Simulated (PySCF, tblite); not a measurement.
# C₅H₁₂F₂GeO: geometry, infrared bands and NMR shifts

What infrared bands and NMR shifts should C₅H₁₂F₂GeO (`C[C@@H](F)[GeH2][CH2][C@H](O)CF`) show?

Programs: tblite 0.8.0 and PySCF 2.14.0, with density-fitted response routines of our own. Each step states its level of theory. These are calculated values for one molecule in the gas phase, unless marked as measured. Atoms count from 0, in the outputs and in this text.

### 1 Starting geometry

21 atoms, charge 0, multiplicity 1; geometry from: force field or distance geometry start.

Bonds of the start (Å): C0–C1 1.53, C1–F2 1.38, C1–Ge3 1.95, Ge3–C4 1.95, C4–C5 1.54, C5–O6 1.41, C5–C7 1.52, C7–F8 1.39, C0–H9 1.11, C0–H10 1.11, C0–H11 1.11, C1–H12 1.10, Ge3–H13 1.56, Ge3–H14 1.56, C4–H15 1.12, C4–H16 1.11, C5–H17 1.11, O6–H18 0.99, C7–H19 1.11, C7–H20 1.12.

### 2 Optimising the geometry with GFN2-xTB

Job settings and geometry (Å):

```
{"job": {"kind": "relax", "xc": "GFN2-xTB", "basis": "xTB"}, "charge": 0, "multiplicity": 1}
C      3.289200     0.678900    -0.432400
C      1.866400     0.159900    -0.669700
F      1.936700    -1.056700    -1.326000
Ge     0.957800    -0.090200     1.035600
C     -0.812900    -0.868300     0.753000
C     -1.693000     0.067300    -0.100000
O     -1.885300     1.275500     0.593200
C     -3.038800    -0.575400    -0.389000
F     -2.872400    -1.727600    -1.152100
H      3.863500    -0.042000     0.178800
H      3.785700     0.824000    -1.409900
H      3.239400     1.654700     0.098800
H      1.293400     0.884600    -1.262000
H      1.792200    -1.064200     1.925000
H      0.818300     1.276200     1.766600
H     -1.290900    -1.051600     1.744100
H     -0.676100    -1.835800     0.229400
H     -1.171800     0.258800    -1.065300
H     -2.163800     1.952200    -0.068700
H     -3.677800     0.131000    -0.955700
H     -3.568500    -0.834500     0.557600
```

Started as:

```sh
$ OMP_NUM_THREADS=1 python probes_run.py task.json out
```

This one command runs all jobs of the session in turn.

What it wrote:

```text
step      E/eV     max force
  0    -877.73635    1.564
  1    -877.86101    0.880
  2    -877.91908    0.387
  3    -877.93648    0.309
  4    -877.95294    0.273
  5    -877.96155    0.222
  6    -877.97216    0.305
  7    -877.98197    0.332
  8    -877.99147    0.204
  9    -877.99716    0.184
 10    -878.00031    0.116
 11    -878.00249    0.150
 12    -878.00465    0.122
 13    -878.00674    0.104
 14    -878.00870    0.099
 15    -878.01062    0.127
 16    -878.01269    0.116
 17    -878.01485    0.129
 18    -878.01700    0.135
 19    -878.01913    0.129
 20    -878.02126    0.128
 21    -878.02334    0.089
 22    -878.02524    0.098
 23    -878.02685    0.097
 24    -878.02823    0.090
 25    -878.02950    0.070
 26    -878.03075    0.085
 27    -878.03203    0.079
 28    -878.03328    0.073
 29    -878.03443    0.090
 30    -878.03543    0.096
 31    -878.03641    0.117
 32    -878.03749    0.079
 33    -878.03908    0.101
 34    -878.04019    0.110
 35    -878.04157    0.088
 36    -878.04268    0.101
 37    -878.04384    0.125
 38    -878.04519    0.140
 39    -878.04699    0.131
 40    -878.04920    0.145
 41    -878.05165    0.143
 42    -878.05406    0.111
 43    -878.05627    0.105
 44    -878.05824    0.122
 45    -878.05986    0.110
 46    -878.06100    0.070
 47    -878.06181    0.064
 48    -878.06251    0.060
 49    -878.06327    0.076
 50    -878.06399    0.076
 51    -878.06461    0.064
 52    -878.06518    0.051
 53    -878.06590    0.053
 54    -878.06655    0.072
 55    -878.06751    0.083
 56    -878.06837    0.065
 57    -878.06912    0.066
 58    -878.06981    0.064
 59    -878.07058    0.066
 60    -878.07140    0.071
 61    -878.07222    0.069
 62    -878.07305    0.066
 63    -878.07395    0.091
 64    -878.07500    0.062
 65    -878.07618    0.088
 66    -878.07732    0.070
 67    -878.07825    0.075
 68    -878.07917    0.063
 69    -878.08025    0.071
 70    -878.08133    0.059
 71    -878.08214    0.069
 72    -878.08280    0.067
 73    -878.08348    0.063
 74    -878.08434    0.063
 75    -878.08515    0.082
 76    -878.08602    0.065
 77    -878.08694    0.078
 78    -878.08803    0.073
 79    -878.08899    0.063
 80    -878.08960    0.081
 81    -878.09004    0.062
 82    -878.09046    0.055
 83    -878.09084    0.055
 84    -878.09117    0.050
 85    -878.09134    0.031
 86    -878.09145    0.020
 87    -878.09155    0.020
 88    -878.09162    0.020
 89    -878.09170    0.023
 90    -878.09180    0.026
 91    -878.09191    0.021
 92    -878.09200    0.020
 93    -878.09209    0.021
 94    -878.09221    0.028
 95    -878.09240    0.035
 96    -878.09264    0.030
 97    -878.09285    0.028
 98    -878.09302    0.027
 99    -878.09318    0.029
100    -878.09334    0.029
101    -878.09349    0.028
102    -878.09360    0.023
103    -878.09370    0.027
104    -878.09381    0.025
105    -878.09391    0.018
106    -878.09396    0.013
107    -878.09400    0.012
108    -878.09403    0.013
109    -878.09408    0.015
110    -878.09413    0.016
111    -878.09418    0.014
112    -878.09423    0.016
113    -878.09428    0.016
114    -878.09432    0.012
115    -878.09435    0.011
116    -878.09437    0.010
117    -878.09440    0.016
118    -878.09444    0.018
119    -878.09447    0.014
120    -878.09450    0.010
121    -878.09452    0.009
```

Along the way: (not every step is listed)

```tsv
step	energy from step 0 (eV)	largest force (eV/Å)
0	0.0000	1.5636
1	-0.1247	0.8802
2	-0.1827	0.3872
3	-0.2001	0.3085
4	-0.2166	0.2733
5	-0.2252	0.2217
6	-0.2358	0.3046
7	-0.2456	0.3320
8	-0.2551	0.2039
18	-0.2807	0.1354
28	-0.2969	0.0729
38	-0.3088	0.1395
48	-0.3262	0.0602
58	-0.3335	0.0637
68	-0.3428	0.0629
78	-0.3517	0.0734
88	-0.3553	0.0198
98	-0.3567	0.0272
108	-0.3577	0.0127
116	-0.3580	0.0103
117	-0.3580	0.0156
118	-0.3581	0.0179
119	-0.3581	0.0136
120	-0.3582	0.0103
121	-0.3582	0.0092
```

Distances of close pairs at the start and the end, largest changes first:

```tsv
bond	before (Å)	after (Å)	change (Å)
C1–Ge3	1.948	2.006	+0.057
Ge3–H14	1.556	1.500	-0.056
Ge3–H13	1.561	1.513	-0.048
Ge3–C4	1.955	1.983	+0.029
C4–H15	1.116	1.090	-0.026
C0–H11	1.112	1.087	-0.025
O6–H18	0.987	0.963	-0.024
C4–C5	1.542	1.519	-0.023
```

The end geometry stands in the next job.

### 3 Vibrational analysis with GFN2-xTB

Job settings and geometry (Å):

```
{"job": {"kind": "ir", "xc": "GFN2-xTB", "basis": "xTB"}, "charge": 0, "multiplicity": 1}
C      3.272887     0.760391    -0.386286
C      1.797403     0.464673    -0.549679
F      1.639966    -0.592638    -1.447271
Ge     0.868219    -0.100308     1.135820
C     -0.812330    -1.058379     0.698444
C     -1.580600    -0.202602    -0.293762
O     -1.307976     1.140851     0.056294
C     -3.089592    -0.460291    -0.246959
F     -3.361917    -1.743128    -0.641028
H      3.785210    -0.112101     0.013602
H      3.723497     1.024420    -1.341791
H      3.393135     1.588387     0.308210
H      1.287888     1.312669    -1.017619
H      1.792062    -1.045870     1.871064
H      0.660093     1.081954     2.035782
H     -1.396549    -1.195060     1.608082
H     -0.612579    -2.041110     0.277015
H     -1.220295    -0.409879    -1.311636
H     -1.742552     1.741718    -0.557945
H     -3.632174     0.204296    -0.931309
H     -3.472718    -0.341048     0.772328
```

What it wrote:

```text
mode    cm-1     km/mol
  1      19.9      2.86
  2      35.5      0.54
  3      67.9      1.40
  4      80.3      3.43
  5      99.4      1.77
  6     167.0      7.06
  7     190.9      7.05
  8     198.0      0.91
  9     242.9      5.95
 10     249.6     15.09
 11     351.3    134.94
 12     378.3     36.46
 13     389.5      3.82
 14     423.2      9.36
 15     461.7     18.66
 16     497.4      6.82
 17     527.1     11.99
 18     619.5     69.63
 19     635.9      9.91
 20     682.8    200.05
 21     778.9     82.30
 22     840.2    210.93
 23     888.5      0.57
 24     889.9     19.12
 25     982.1     13.26
 26     997.7     14.72
 27    1041.7     33.65
 28    1063.6     37.15
 29    1071.6     59.29
 30    1102.8     84.83
 31    1110.1     14.99
 32    1136.0      5.82
 33    1182.0     11.69
 34    1215.7     25.38
 35    1221.6     18.83
 36    1247.5     46.61
 37    1285.5     13.16
 38    1289.9      4.16
 39    1335.0      0.58
 40    1342.5     29.43
 41    1396.2      7.38
 42    1442.3      1.18
 43    1450.4      1.45
 44    1471.4      2.18
 45    1488.3      5.60
 46    1922.4    328.56
 47    2017.4    445.84
 48    2882.6     32.76
 49    2916.3     33.76
 50    2918.1     54.77
 51    2946.7     30.54
 52    2978.3     35.19
 53    3005.6     14.20
 54    3016.9     35.62
 55    3030.0     16.97
 56    3033.8     24.67
 57    3542.9      5.13
```

Which atoms move in the most intense modes:

```tsv
cm⁻¹	km/mol	atoms
351	134.9	H18 89 %
620	69.6	H14 56 %, C1 17 %
683	200.1	H13 55 %, C4 19 %
779	82.3	C4 28 %, H16 26 %, H15 20 %, H14 13 %
840	210.9	H14 50 %, H13 45 %
1103	84.8	C5 31 %, C4 21 %, O6 14 %, H18 11 %
1922	328.6	H13 87 %, H14 12 %
2017	445.8	H14 87 %, H13 12 %
```

### 4 Nuclear shieldings: PBE0/pcSseg-1

Settings changed since step 3:

```diff
@@ -1,2 +1,2 @@
-{"job": {"kind": "ir", "xc": "GFN2-xTB", "basis": "xTB"}, "charge": 0, "multiplicity": 1}
+{"job": {"kind": "nmr", "xc": "PBE0", "basis": "pcSseg-1"}, "charge": 0, "multiplicity": 1}
 C      3.272887     0.760391    -0.386286
```

Level: GIAO PBE0/pcSseg-1 NMR shielding, non-relativistic, gas phase.

What it wrote:

```text
coarse grid: 78760 points
cycle   1  E = -2548.4477067047  dE =  2.015e-01  |g| = 1.182e+00  |ddm| = 3.981e+00
cycle   2  E = -2548.3243708217  dE =  1.233e-01  |g| = 1.443e+00  |ddm| = 1.611e+00
cycle   3  E = -2548.6056850869  dE = -2.813e-01  |g| = 1.627e-01  |ddm| = 1.048e+00
cycle   4  E = -2548.6094268688  dE = -3.742e-03  |g| = 6.402e-02  |ddm| = 1.199e-01
cycle   5  E = -2548.6099647990  dE = -5.379e-04  |g| = 7.975e-03  |ddm| = 4.315e-02
cycle   6  E = -2548.6099753415  dE = -1.054e-05  |g| = 2.847e-03  |ddm| = 8.316e-03
cycle   7  E = -2548.6099768035  dE = -1.462e-06  |g| = 7.279e-04  |ddm| = 2.115e-03
final grid: 167960 points
cycle   8  E = -2548.6100081714  dE = -1.441e-07  |g| = 9.559e-04  |ddm| = 3.339e-03
cycle   9  E = -2548.6100080420  dE =  1.294e-07  |g| = 1.347e-03  |ddm| = 1.496e-03
cycle  10  E = -2548.6100083226  dE = -2.806e-07  |g| = 6.522e-05  |ddm| = 8.302e-04
cycle  11  E = -2548.6100083235  dE = -8.977e-10  |g| = 1.854e-05  |ddm| = 7.675e-05
converged SCF energy = -2548.6100083235

GIAO shielding tensors (ppm)
atom      isotropic    diamagn.    paramagn.     s11        s22        s33       span
  0 C      163.840     246.906     -83.066    148.387    158.251    184.880     36.493
  1 C       93.023     246.414    -153.391     46.958     75.844    156.267    109.309
  2 F      404.946     478.128     -73.182    363.287    403.425    448.127     84.840
  3 Ge    1475.191    2755.176   -1279.985   1361.697   1462.463   1601.413    239.717
  4 C      164.624     253.163     -88.538    142.996    159.017    191.861     48.865
  5 C      116.455     242.527    -126.072     93.680    104.393    151.292     57.612
  6 O      278.507     392.388    -113.882    222.340    257.021    356.159    133.819
  7 C       94.205     241.397    -147.191     64.917     80.964    136.735     71.817
  8 F      425.146     470.920     -45.773    393.298    417.258    464.884     71.586
  9 H       29.915      28.719       1.197     25.471     29.353     34.921      9.450
 10 H       29.660      27.222       2.438     25.197     26.990     36.793     11.596
 11 H       30.497      28.200       2.297     25.926     28.991     36.574     10.648
 12 H       26.303      32.625      -6.323     24.219     26.279     28.410      4.192
 13 H       27.894      30.301      -2.406     21.236     23.312     39.135     17.898
 14 H       27.471      30.406      -2.934     20.851     23.071     38.492     17.641
 15 H       30.495      32.322      -1.828     25.339     29.427     36.718     11.378
 16 H       29.682      31.942      -2.260     24.643     28.777     35.625     10.981
 17 H       27.434      32.445      -5.012     24.863     26.325     31.113      6.250
 18 H       31.075      33.771      -2.695     21.444     26.620     45.162     23.717
 19 H       26.935      27.931      -0.996     22.722     28.116     29.966      7.243
 20 H       27.454      28.350      -0.896     23.900     28.510     29.951      6.051
```

It took 40 s on 1 thread of AMD EPYC 9R45, shared host; peak memory 1.1 GiB.

Shifts follow as δ = σ(reference) − σ, with reference shieldings (ppm) from runs at the same level and on the same kind of geometry: ¹H TMS 31.72, ¹³C TMS 186.9, ¹⁹F CFCl3 170.9, ¹⁷O H2O 336.1, ⁷³Ge GeMe4 1331. The references are single molecules in the gas phase, so shifts against H2O, NH3, PH3, H3PO4 or CFCl3 are not on the usual liquid scales and can be off by tens of ppm. Atoms listed in one row are averaged.

```tsv
atoms	environment	σ (ppm)	δ (ppm)
C1	sp3 CH bonded to F and Ge	93.0	93.9
C7	sp3 CH2 bonded to F	94.2	92.7
C5	sp3 CH bonded to O	116.5	70.5
C0	methyl carbon	163.8	23.1
C4	sp3 CH2 bonded to Ge	164.6	22.3
H12	hydrogen on an sp3 CH bonded to F and Ge	26.30	5.41
H19	hydrogen on an sp3 CH2 bonded to F	26.93	4.78
H17	hydrogen on an sp3 CH bonded to O	27.43	4.28
H20	hydrogen on an sp3 CH2 bonded to F	27.45	4.26
H14	hydrogen on a germanium bonded to 2 C	27.47	4.25
H13	hydrogen on a germanium bonded to 2 C	27.89	3.82
H16	hydrogen on an sp3 CH2 bonded to Ge	29.68	2.04
H9, H10, H11	hydrogen on a methyl carbon	30.02	1.69
H15	hydrogen on an sp3 CH2 bonded to Ge	30.49	1.22
H18	hydrogen on an alcohol oxygen	31.08	0.64
F2	fluorine on an sp3 carbon	404.9	-234.0
F8	fluorine on an sp3 carbon	425.1	-254.2
Ge3	germanium bonded to 2 C, 2 H	1475	-144
O6	alcohol oxygen	278.5	57.6
```

The run also stored atomic charges by several schemes (e):

```tsv
atoms	Mulliken	IAO	Hirshfeld	ESP fit
C0	-0.24	-0.43	-0.13	-0.51
C1	-0.12	-0.04	-0.01	0.33
F2	-0.35	-0.34	-0.13	-0.28
Ge3	0.47	0.62	0.31	0.32
C4	-0.46	-0.50	-0.16	-0.36
C5	-0.03	0.08	0.03	0.36
O6	-0.45	-0.54	-0.19	-0.64
C7	0.23	0.03	0.02	-0.08
F8	-0.34	-0.32	-0.12	-0.22
```

Mayer bond orders: C0–C1 1.04, C1–F2 0.81, C1–Ge3 0.87, Ge3–C4 0.94, C4–C5 0.96, C5–O6 0.92, C5–C7 1.02, C7–F8 0.90.

Orbitals, density, ELF and potential are computed afterwards from the orbital file.

Frontier orbitals at PBE0/pcSseg-1, with the share of their density that lies nearest to each atom:

```tsv
orbital	energy (eV)	lies on
HOMO	-7.74	C1 28 %; F2 16 %; Ge3 15 %
LUMO	0.75	H18 40 %; O6 11 %; H19 9 %
```

ELF in a plane through or near 8 of the atoms.

Values, 10 rows by 14 columns:
```
0.00 0.00 0.00 0.00 0.00 0.00 0.00 0.00 0.00 0.00 0.00 0.00 0.00 0.00
0.00 0.00 0.00 0.00 0.00 0.00 0.00 0.00 0.00 0.00 0.00 0.00 0.00 0.00
0.00 0.00 0.00 0.00 0.00 0.10 0.01 0.00 0.00 0.00 0.02 0.01 0.00 0.00
0.00 0.01 0.74 0.77 0.04 0.99 0.51 0.01 0.03 0.02 0.98 0.99 0.05 0.00
0.00 0.02 0.44 0.40 0.88 0.26 0.20 0.04 0.50 0.72 0.48 0.49 0.01 0.00
0.00 0.01 0.36 0.85 0.49 0.91 0.34 0.43 0.93 0.61 0.57 0.15 0.00 0.00
0.00 0.00 0.37 0.75 0.02 0.42 0.25 0.89 0.26 0.64 0.02 0.01 0.00 0.00
0.00 0.00 0.00 0.00 0.77 1.00 0.74 0.14 0.82 0.95 0.01 0.00 0.00 0.00
0.00 0.00 0.00 0.00 0.38 0.99 0.58 0.01 0.02 0.02 0.00 0.00 0.00 0.00
0.00 0.00 0.00 0.00 0.00 0.00 0.00 0.00 0.00 0.00 0.00 0.00 0.00 0.00
```
The map spans 12.9 Å across and 9.9 Å up, centred on the molecule. Atoms in the plane (x, y in Å): C0 (-3.4, 0.3), C1 (-1.9, 0.5), C4 (1.0, -1.1), C5 (1.6, 0.3), C7 (3.1, 0.3), H12 (-1.5, 1.4), H13 (-1.5, -2.3), H19 (3.5, 1.3).

On the surface of density 0.002 e/bohr³ the electrostatic potential runs from -1.10 V near F2 to 2.31 V near H18.

### 5 Outcome

| quantity | value |
| --- | --- |
| strongest single infrared mode (GFN2-xTB) | 2017 cm⁻¹, 446 km/mol |
| zero-point energy (GFN2-xTB) | 99.8 kcal/mol |
| ¹³C shifts against TMS (PBE0/pcSseg-1) | 93.9, 92.7, 70.5, 23.1, 22.3 ppm |
| ¹H shifts against TMS (PBE0/pcSseg-1, means over atoms taken as alike) | 5.41, 4.78, 4.28, 4.26, 4.25, 3.82, 2.04, 1.69, 1.22, 0.64 ppm |
| ¹⁹F shifts against CFCl3 (PBE0/pcSseg-1) | -234.0, -254.2 ppm |
| ⁷³Ge shifts against GeMe4 (PBE0/pcSseg-1) | -144 ppm |
| ¹⁷O shifts against H2O (PBE0/pcSseg-1) | 57.6 ppm |
| surface potential, least and greatest | -1.10 V and 2.31 V |

**Reading.** Relaxing lowered the energy by 0.358 eV in 121 steps; the close pair that moved most is C1–Ge3, from 1.948 to 2.006 Å. No mode is imaginary among the 57: a minimum at this level. The strongest single mode, at 2017 cm⁻¹, moves mainly H14. GFN2-xTB is a fitted tight-binding method: band positions and strengths are rough. Its intensities can rank the bands wrongly. H12 (hydrogen on an sp3 CH bonded to F and Ge) lies farthest downfield among hydrogen, at 5.41 ppm; its carbon carries F, hence the downfield position. At PBE0/pcSseg-1: Shielding is most anisotropic at Ge3 (span 240 ppm, paramagnetic term -1280 ppm). Spin-orbit coupling is left out, which matters for shieldings and couplings at and beside the heavy atoms.
